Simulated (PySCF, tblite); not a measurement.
# C7H14BN: geometry, infrared bands and NMR shifts

Wanted: the infrared bands and NMR shifts of C7H14BN (`C=CCB(C)N=C(C)C`), by calculation.

Programs: tblite 0.8.0 and PySCF 2.14.0, with density-fitted response routines of our own. Each step states its level of theory. These are calculated values for one molecule in the gas phase, unless marked as measured. Atoms count from 0, in the outputs and in this text.

## (1) Starting geometry

23 atoms, charge 0, multiplicity 1; geometry from: force field or distance geometry start.

Bonds of the start (Å): C0–C1 1.35, C1–C2 1.47, C2–B3 1.59, B3–C4 1.60, B3–N5 1.49, N5–C6 1.25, C6–C7 1.49, C6–C8 1.50, C0–H9 1.08, C0–H10 1.10, C1–H11 1.09, C2–H12 1.11, C2–H13 1.10, C4–H14 1.12, C4–H15 1.11, C4–H16 1.08, C7–H17 1.12, C7–H18 1.13, C7–H19 1.09, C8–H20 1.11, C8–H21 1.13, C8–H22 1.11.

## (2) Geometry optimisation with GFN2-xTB

What the job is given:

```
{"job": {"kind": "relax", "xc": "GFN2-xTB", "basis": "xTB"}, "charge": 0, "multiplicity": 1}
C      2.947100     1.230500     1.343600
C      2.182100     1.149200     0.239700
C      2.041300    -0.174400    -0.393400
B      0.529400    -0.672400    -0.483500
C      0.349500    -1.905600    -1.494200
N     -0.561600     0.348000    -0.517200
C     -1.661100     0.303200     0.085800
C     -2.102900    -0.801600     0.978100
C     -2.630800     1.438300    -0.074000
H      3.441800     0.383400     1.793800
H      3.069300     2.200500     1.846800
H      1.700300     2.045600    -0.140900
H      2.394800    -0.123700    -1.447400
H      2.593000    -0.936800     0.176100
H      0.999300    -1.634800    -2.367700
H     -0.702800    -1.985400    -1.827800
H      0.769700    -2.789500    -1.025900
H     -1.993300    -0.507600     2.051400
H     -3.205300    -0.995000     0.863900
H     -1.557100    -1.741400     0.865000
H     -2.107800     2.282900    -0.562500
H     -3.440500     1.137700    -0.798000
H     -3.059100     1.775700     0.898400
```

The run is started by

```bash
> OMP_NUM_THREADS=1 python probes_run.py task.json out
```

One launch serves the whole session: the jobs run in the order shown.

The log of the run:

```text
step      E/eV     max force
  0    -713.50307    3.325
  1    -713.89403    2.000
  2    -714.08167    1.668
  3    -714.18532    1.056
  4    -714.24119    1.057
  5    -714.26917    0.738
  6    -714.30510    0.754
  7    -714.35374    0.411
  8    -714.37345    0.379
  9    -714.40102    0.290
 10    -714.41814    0.342
 11    -714.43203    0.284
 12    -714.44157    0.251
 13    -714.45077    0.204
 14    -714.45978    0.215
 15    -714.46790    0.167
 16    -714.47338    0.164
 17    -714.47719    0.151
 18    -714.48052    0.148
 19    -714.48402    0.138
 20    -714.48774    0.149
 21    -714.49131    0.166
 22    -714.49508    0.164
 23    -714.49995    0.150
 24    -714.50638    0.245
 25    -714.51331    0.255
 26    -714.51963    0.200
 27    -714.52558    0.203
 28    -714.53232    0.189
 29    -714.54234    0.271
 30    -714.55699    0.297
 31    -714.57178    0.295
 32    -714.58149    0.218
 33    -714.58833    0.195
 34    -714.59367    0.192
 35    -714.59846    0.202
 36    -714.60320    0.164
 37    -714.60841    0.222
 38    -714.61372    0.226
 39    -714.62111    0.214
 40    -714.62717    0.137
 41    -714.63065    0.130
 42    -714.63225    0.113
 43    -714.63385    0.082
 44    -714.63563    0.078
 45    -714.63712    0.060
 46    -714.63807    0.054
 47    -714.63873    0.050
 48    -714.63911    0.052
 49    -714.63945    0.046
 50    -714.63977    0.039
 51    -714.64017    0.049
 52    -714.64056    0.043
 53    -714.64091    0.033
 54    -714.64126    0.031
 55    -714.64168    0.049
 56    -714.64219    0.065
 57    -714.64278    0.062
 58    -714.64342    0.055
 59    -714.64419    0.055
 60    -714.64515    0.069
 61    -714.64628    0.095
 62    -714.64748    0.105
 63    -714.64881    0.083
 64    -714.65054    0.100
 65    -714.65285    0.127
 66    -714.65554    0.132
 67    -714.65823    0.132
 68    -714.66063    0.154
 69    -714.66287    0.118
 70    -714.66476    0.131
 71    -714.66624    0.133
 72    -714.66745    0.079
 73    -714.66848    0.062
 74    -714.66925    0.072
 75    -714.67060    0.101
 76    -714.67184    0.106
 77    -714.67292    0.069
 78    -714.67371    0.056
 79    -714.67438    0.079
 80    -714.67495    0.066
 81    -714.67545    0.076
 82    -714.67591    0.062
 83    -714.67635    0.051
 84    -714.67676    0.052
 85    -714.67701    0.046
 86    -714.67726    0.044
 87    -714.67749    0.046
 88    -714.67772    0.042
 89    -714.67792    0.032
 90    -714.67809    0.030
 91    -714.67822    0.027
 92    -714.67834    0.030
 93    -714.67848    0.032
 94    -714.67862    0.027
 95    -714.67875    0.025
 96    -714.67885    0.023
 97    -714.67894    0.018
 98    -714.67902    0.019
 99    -714.67913    0.019
100    -714.67926    0.024
101    -714.67942    0.026
102    -714.67961    0.027
103    -714.67985    0.034
104    -714.68010    0.040
105    -714.68037    0.036
106    -714.68061    0.030
107    -714.68081    0.029
108    -714.68097    0.036
109    -714.68110    0.033
110    -714.68122    0.033
111    -714.68137    0.027
112    -714.68150    0.023
113    -714.68166    0.030
114    -714.68179    0.026
115    -714.68189    0.022
116    -714.68199    0.022
117    -714.68210    0.028
118    -714.68218    0.021
119    -714.68226    0.015
120    -714.68232    0.018
121    -714.68236    0.014
122    -714.68241    0.009
```

Relaxation path: (not every step is listed)

| step | energy from step 0 (eV) | largest force (eV/Å) |
| --- | --- | --- |
| 0 | 0.0000 | 3.3247 |
| 1 | -0.3910 | 1.9997 |
| 2 | -0.5786 | 1.6682 |
| 3 | -0.6823 | 1.0556 |
| 4 | -0.7381 | 1.0571 |
| 5 | -0.7661 | 0.7384 |
| 6 | -0.8020 | 0.7535 |
| 7 | -0.8507 | 0.4106 |
| 8 | -0.8704 | 0.3795 |
| 18 | -0.9774 | 0.1484 |
| 28 | -1.0293 | 0.1893 |
| 38 | -1.1106 | 0.2262 |
| 48 | -1.1360 | 0.0521 |
| 58 | -1.1404 | 0.0548 |
| 68 | -1.1576 | 0.1544 |
| 78 | -1.1706 | 0.0565 |
| 88 | -1.1747 | 0.0418 |
| 98 | -1.1760 | 0.0189 |
| 108 | -1.1779 | 0.0363 |
| 117 | -1.1790 | 0.0279 |
| 118 | -1.1791 | 0.0209 |
| 119 | -1.1792 | 0.0146 |
| 120 | -1.1793 | 0.0178 |
| 121 | -1.1793 | 0.0136 |
| 122 | -1.1793 | 0.0091 |

Close pairs (by a distance rule), those that changed most:

| bond | before (Å) | after (Å) | change (Å) |
| --- | --- | --- | --- |
| B3–N5 | 1.494 | 1.342 | -0.153 |
| C8–H21 | 1.127 | 1.088 | -0.039 |
| C7–H18 | 1.125 | 1.089 | -0.036 |
| C4–H14 | 1.122 | 1.088 | -0.034 |
| C7–H17 | 1.118 | 1.088 | -0.030 |
| C8–H22 | 1.115 | 1.089 | -0.026 |
| C0–C1 | 1.346 | 1.321 | -0.024 |
| C0–H10 | 1.100 | 1.077 | -0.022 |

The end geometry stands in the next job.

## (3) Infrared spectrum with GFN2-xTB

What the job is given:

```
{"job": {"kind": "ir", "xc": "GFN2-xTB", "basis": "xTB"}, "charge": 0, "multiplicity": 1}
C      2.178176     1.061997     1.620790
C      1.908018     1.068529     0.327465
C      2.012861    -0.110764    -0.575332
B      0.581065    -0.742639    -0.970421
C      0.489465    -1.890626    -2.073498
N     -0.519525    -0.298613    -0.344775
C     -1.492279     0.150429     0.288085
C     -1.947679    -0.456112     1.584312
C     -2.283642     1.328928    -0.203309
H      2.534573     0.174919     2.119293
H      2.059476     1.937139     2.238027
H      1.543818     1.976579    -0.138374
H      2.530356     0.180372    -1.492280
H      2.614161    -0.886607    -0.096842
H      0.934267    -1.569428    -3.012672
H     -0.534915    -2.191302    -2.278047
H      1.034729    -2.776236    -1.753789
H     -1.917960     0.295171     2.371190
H     -2.973917    -0.808309     1.492868
H     -1.304862    -1.287162     1.859314
H     -1.896204     1.676783    -1.156874
H     -3.331087     1.056135    -0.317784
H     -2.223649     2.137803     0.522732
```

The log of the run:

```text
mode    cm-1     km/mol
  1       4.4      0.13
  2      39.7      1.08
  3      47.6      0.97
  4      54.8      0.01
  5      69.8      1.18
  6      84.7      1.39
  7     112.9      0.30
  8     125.1      0.45
  9     177.5      0.45
 10     263.0      2.47
 11     332.2      1.65
 12     346.8      0.33
 13     405.3      1.31
 14     411.0      3.25
 15     476.1      3.69
 16     498.5     11.80
 17     588.0      3.66
 18     690.5      2.67
 19     775.2      2.23
 20     822.7      6.89
 21     874.8     43.52
 22     881.3     51.60
 23     896.5     41.14
 24     926.8      0.88
 25     951.7      0.16
 26     958.7      7.64
 27    1023.1     10.32
 28    1044.2     57.65
 29    1054.0     43.62
 30    1057.6     21.94
 31    1073.9     57.46
 32    1193.7     21.62
 33    1211.2     69.45
 34    1219.8     25.12
 35    1300.6      5.82
 36    1377.3     20.67
 37    1378.1     13.54
 38    1385.7      4.74
 39    1392.4      1.92
 40    1419.1      9.29
 41    1459.5      1.13
 42    1464.2      0.06
 43    1466.5      2.99
 44    1475.0     12.75
 45    1476.4     14.37
 46    1504.2      0.69
 47    1504.9      0.82
 48    1714.3     30.95
 49    1938.2    176.96
 50    2959.3     45.94
 51    2975.5     36.80
 52    3013.6      2.77
 53    3017.3     28.81
 54    3020.2     43.62
 55    3023.4      3.17
 56    3028.7     26.94
 57    3029.7     70.66
 58    3038.4     57.64
 59    3039.2     37.95
 60    3057.0     22.06
 61    3061.9     18.64
 62    3090.9     31.98
 63    3111.7     76.87
```

The strongest bands and the atoms that carry them (share of the mass-weighted mode):

| cm⁻¹ | km/mol | atoms |
| --- | --- | --- |
| 881 | 51.6 | H10 25 %, H16 16 % |
| 1044 | 57.6 | B3 28 % |
| 1074 | 57.5 | B3 31 %, H12 26 %, C2 12 % |
| 1211 | 69.5 | C6 63 % |
| 1938 | 177.0 | N5 57 %, C6 34 % |
| 3030 | 70.7 | H14 53 %, H16 23 %, H15 14 % |
| 3038 | 57.6 | H11 86 % |
| 3112 | 76.9 | H10 53 %, H9 35 % |

## (4) Shielding tensors: PBE0/pcSseg-1

Settings changed since step 3:

```diff
@@ -1,2 +1,2 @@
-{"job": {"kind": "ir", "xc": "GFN2-xTB", "basis": "xTB"}, "charge": 0, "multiplicity": 1}
+{"job": {"kind": "nmr", "xc": "PBE0", "basis": "pcSseg-1"}, "charge": 0, "multiplicity": 1}
 C      2.178176     1.061997     1.620790
```

With the program's defaults for keys left out, this is: GIAO PBE0/pcSseg-1 NMR shielding, non-relativistic, gas phase.

The log of the run:

```text
coarse grid: 18432 points
cycle   1  E = -354.1519217853  dE =  9.776e-01  |g| = 6.330e-01  |ddm| = 4.107e+00
cycle   2  E = -354.0703896694  dE =  8.153e-02  |g| = 8.847e-01  |ddm| = 1.298e+00
cycle   3  E = -354.2519485046  dE = -1.816e-01  |g| = 1.875e-01  |ddm| = 8.600e-01
cycle   4  E = -354.2597787918  dE = -7.830e-03  |g| = 3.169e-02  |ddm| = 1.478e-01
cycle   5  E = -354.2599740093  dE = -1.952e-04  |g| = 1.122e-02  |ddm| = 3.339e-02
cycle   6  E = -354.2600042263  dE = -3.022e-05  |g| = 3.085e-03  |ddm| = 1.136e-02
cycle   7  E = -354.2600064724  dE = -2.246e-06  |g| = 6.528e-04  |ddm| = 2.750e-03
final grid: 175864 points
cycle   8  E = -354.3104503684  dE = -5.527e-05  |g| = 9.312e-03  |ddm| = 3.364e-02
cycle   9  E = -354.3104476673  dE =  2.701e-06  |g| = 9.941e-03  |ddm| = 1.612e-02
cycle  10  E = -354.3104729323  dE = -2.526e-05  |g| = 1.070e-03  |ddm| = 8.585e-03
cycle  11  E = -354.3104731835  dE = -2.512e-07  |g| = 3.079e-04  |ddm| = 9.853e-04
cycle  12  E = -354.3104732042  dE = -2.079e-08  |g| = 8.382e-05  |ddm| = 2.970e-04
cycle  13  E = -354.3104732058  dE = -1.509e-09  |g| = 3.500e-05  |ddm| = 9.383e-05
cycle  14  E = -354.3104732060  dE = -2.707e-10  |g| = 6.387e-06  |ddm| = 2.820e-05
converged SCF energy = -354.3104732060

GIAO shielding tensors (ppm)
atom      isotropic    diamagn.    paramagn.     s11        s22        s33       span
  0 C       70.978     255.790    -184.812    -39.551     95.957    156.527    196.078
  1 C       36.999     258.376    -221.377    -89.756     37.597    163.154    252.910
  2 C      155.185     254.411     -99.226    142.272    145.801    177.481     35.209
  3 B       74.483     198.553    -124.069     45.126     60.866    117.458     72.332
  4 C      183.357     252.731     -69.374    176.570    181.370    192.132     15.562
  5 N     -120.880     326.217    -447.096   -257.972   -142.294     37.627    295.600
  6 C       31.769     260.362    -228.593    -44.672      2.937    137.043    181.715
  7 C      157.206     250.535     -93.329    136.328    147.027    188.262     51.934
  8 C      157.085     250.172     -93.087    135.428    147.185    188.643     53.214
  9 H       26.727      33.034      -6.307     23.133     26.340     30.707      7.573
 10 H       26.757      31.361      -4.604     23.271     26.321     30.679      7.408
 11 H       25.604      34.504      -8.900     22.910     26.019     27.882      4.971
 12 H       29.868      31.963      -2.095     25.900     29.321     34.382      8.481
 13 H       29.884      33.469      -3.585     26.262     30.063     33.327      7.065
 14 H       31.385      30.703       0.682     27.502     29.305     37.348      9.846
 15 H       31.410      32.180      -0.770     26.952     29.785     37.494     10.542
 16 H       31.306      30.942       0.364     27.502     29.140     37.277      9.775
 17 H       29.624      30.971      -1.346     27.253     27.874     33.746      6.493
 18 H       29.682      29.377       0.305     26.432     28.117     34.498      8.066
 19 H       29.924      32.515      -2.591     26.353     29.245     34.174      7.822
 20 H       29.933      31.825      -1.892     26.369     29.151     34.281      7.912
 21 H       29.660      29.050       0.609     26.397     28.172     34.410      8.014
 22 H       29.603      30.642      -1.039     27.069     27.952     33.787      6.718
```

Wall time 88 s (1 thread of Arm Neoverse N1, shared host); peak memory 1 GiB.

The references, computed at this level on geometries of the same kind, shield at (ppm): 1H TMS 31.72, 13C TMS 186.9, 15N NH3 267.7, 11B BF3·OEt2 100.1. Their shielding less the atom's gives the shift. The references are single molecules in the gas phase, so shifts against H2O, NH3, PH3, H3PO4 or CFCl3 are not on the usual liquid scales and can be off by tens of ppm. Atoms listed in one row are averaged.

| atoms | environment | σ (ppm) | δ (ppm) | δ scaled to CDCl3 |
| --- | --- | --- | --- | --- |
| C6 | C=N carbon | 31.8 | 155.2 | 149.5 |
| C1 | alkene CH | 37.0 | 149.9 | 144.4 |
| C0 | terminal =CH2 carbon | 71.0 | 115.9 | 111.2 |
| C2 | allylic sp3 CH2 bonded to B | 155.2 | 31.7 | 29.1 |
| C8 | methyl carbon | 157.1 | 29.8 | 27.2 |
| C7 | methyl carbon | 157.2 | 29.7 | 27.1 |
| C4 | methyl carbon bonded to B | 183.4 | 3.6 | 1.6 |
| H11 | hydrogen on an alkene CH | 25.60 | 6.11 | 5.87 |
| H9 | hydrogen on a terminal =CH2 carbon | 26.73 | 4.99 | 4.81 |
| H10 | hydrogen on a terminal =CH2 carbon | 26.76 | 4.96 | 4.78 |
| H20, H21, H22 | hydrogen on a methyl carbon | 29.73 | 1.99 | 1.98 |
| H17, H18, H19 | hydrogen on a methyl carbon | 29.74 | 1.97 | 1.97 |
| H12, H13 | hydrogen on an allylic sp3 CH2 bonded to B | 29.88 | 1.84 | 1.84 |
| H14, H15, H16 | hydrogen on a methyl carbon bonded to B | 31.37 | 0.35 | 0.44 |
| B3 | boron bonded to 2 C, N | 74.5 | 25.6 | – |
| N5 | imine nitrogen | -120.9 | 388.6 | – |

The scaled column applies a straight-line fit of computed shieldings to shifts measured in CDCl3 (root-mean-square error 0.16 ppm for H, 1.9 ppm for C).

The run also stored atomic charges by several schemes (e):

| atoms | Mulliken | IAO | Hirshfeld | ESP fit |
| --- | --- | --- | --- | --- |
| C0 | -0.18 | -0.35 | -0.13 | -0.58 |
| C1 | -0.24 | -0.11 | -0.04 | 0.03 |
| C2 | -0.37 | -0.40 | -0.14 | -0.43 |
| B3 | 0.40 | 0.22 | 0.16 | 0.64 |
| C4 | -0.50 | -0.57 | -0.20 | -0.79 |
| N5 | -0.41 | -0.21 | -0.14 | -0.56 |
| C6 | 0.03 | 0.21 | 0.12 | 0.66 |
| C7 | -0.21 | -0.45 | -0.12 | -0.58 |
| C8 | -0.21 | -0.45 | -0.12 | -0.62 |

Mayer bond orders: C0–C1 1.99, C1–C2 1.06, C2–B3 0.90, B3–C4 1.01, B3–N5 1.43, N5–C6 1.75, C6–C7 1.02, C6–C8 1.02.

## (5) Results

```
                                                              quantity                                           value
                             strongest single infrared mode (GFN2-xTB)                           1938 cm⁻¹, 177 km/mol
                                          zero-point energy (GFN2-xTB)                                  122.1 kcal/mol
                                13C shifts against TMS (PBE0/pcSseg-1)  155.2, 149.9, 115.9, 31.7, 29.8, 29.7, 3.6 ppm
1H shifts against TMS (PBE0/pcSseg-1, means over atoms taken as alike)    6.11, 4.99, 4.96, 1.99, 1.97, 1.84, 0.35 ppm
                           11B shifts against BF3·OEt2 (PBE0/pcSseg-1)                                        25.6 ppm
                                15N shifts against NH3 (PBE0/pcSseg-1)                                       388.6 ppm
```

In words: Relaxing lowered the energy by 1.179 eV in 122 steps; the close pair that moved most is B3–N5, from 1.494 to 1.342 Å. All 63 modes are real, so the xTB geometry is a minimum. The strongest single mode, at 1938 cm⁻¹, moves mainly N5 and C6. Unscaled tight-binding wavenumbers are off by several per cent, some by more. Its intensities can rank the bands wrongly. H11 (hydrogen on an alkene CH) lies farthest downfield among hydrogen, at 6.11 ppm; attached to an sp2 carbon and in the plane of the double bond. At PBE0/pcSseg-1: The widest tensor belongs to N5: span 296 ppm, with a paramagnetic part of -447 ppm.
